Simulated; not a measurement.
**CH4ClGeNO: vertical spin-state energies, by script**

Which spin state of CH4ClGeNO lies lowest at this geometry? The task is vertical spin-state energies, for CH4ClGeNO.

Program: the Python package of the program. Level of theory: r2SCAN0/def2-SVP. These are calculated values, not measurements.

## 1. The structure

Bond lengths: O1–C2 1.259 Å, C2–N3 1.428 Å, N3–Ge4 1.869 Å, Ge4–Cl5 2.165 Å, C2–H6 1.082 Å, N3–H7 1.044 Å, Ge4–H8 1.550 Å, Ge4–H9 1.550 Å. Angles: O1–C2–N3 120.8°, O1–C2–H6 119.5°, N3–C2–H6 119.7°, C2–N3–Ge4 122.0°, C2–N3–H7 119.3°, Ge4–N3–H7 118.7°, N3–Ge4–Cl5 109.5°, N3–Ge4–H8 109.4°, N3–Ge4–H9 109.4°, Cl5–Ge4–H8 109.4°, Cl5–Ge4–H9 109.6°, H8–Ge4–H9 109.5°.

No structure file is read: the coordinates are typed or built in the script.

## 2. The code

ch4clgeno.py

```python
import dft

GEOMETRY = '''
O     1.35880    1.54910    0.03160
C     1.57940    0.30960   -0.00370
N     0.50080   -0.62450   -0.06440
Ge   -1.28490   -0.07450   -0.09200
Cl   -1.73750    1.00920    1.72730
H     2.59960   -0.05010    0.01140
H     0.71100   -1.64620   -0.10090
H    -2.20490   -1.31780   -0.19250
H    -1.52230    0.84530   -1.31680
'''

geometry = dft.Crystal.molecule()
for line in GEOMETRY.strip().splitlines():
    symbol, *xyz = line.split()
    geometry = geometry.atom(symbol, [float(v) for v in xyz])

calc = (
    geometry.calculation()
    .basis(gaussian='def2-SVP')
    .functional('r2scan0')
)
found = {}
for unpaired in [0, 2]:
    data = calc.spin('collinear', total=unpaired).run().report
    s = unpaired / 2
    found[unpaired] = data['free_energy_ev']
    print(f'2S+1 = {unpaired + 1}: E = {found[unpaired]:.5f} eV, <S^2> = {abs(data["mean_field"]["state"]["spin_squared"]):.3f} (pure state {s * (s + 1):.2f})')
lowest = min(found, key=found.get)
for unpaired, e in found.items():
    print(f'multiplicity {unpaired + 1}: {(e - found[lowest]):.3f} eV above the lowest')
```

## 3. The run

Started as:

```console
> python ch4clgeno.py
```

The log of the run:

```text
2S+1 = 1: E = -73662.17013 eV, <S^2> = 0.000 (pure state 0.00)
2S+1 = 3: E = -73658.03560 eV, <S^2> = 2.009 (pure state 2.00)
multiplicity 1: 0.000 eV above the lowest
multiplicity 3: 4.135 eV above the lowest
```

Wall time 50 s (1 thread of Arm Neoverse V2, shared host); peak memory 0.51 GiB.

Lines on the test bed's own set-up are left out of the output.

## 4. Run by run

One row for each of the 2 runs:

```tsv
run	2S+1	energy from run 1 (eV)	<S²>	SCF cycles	CPU time (s)
1	1	0.0000	0.00	18	15
2	3	4.1345	2.01	46	35
```

## 5. Summary of results

| quantity | value |
| --- | --- |
| runs compared | 2 |
| lowest | run 1 (2S+1 = 1) |
| next above it by | 4.135 eV |

In words: In order: multiplicity 1 (+0.00 eV) and multiplicity 3 (+4.13 eV), all at the one geometry. The geometry is a force-field or estimated start, not a minimum of this method, and the basis set is short of its limit. All parts are taken at fixed geometry, without zero-point energy.
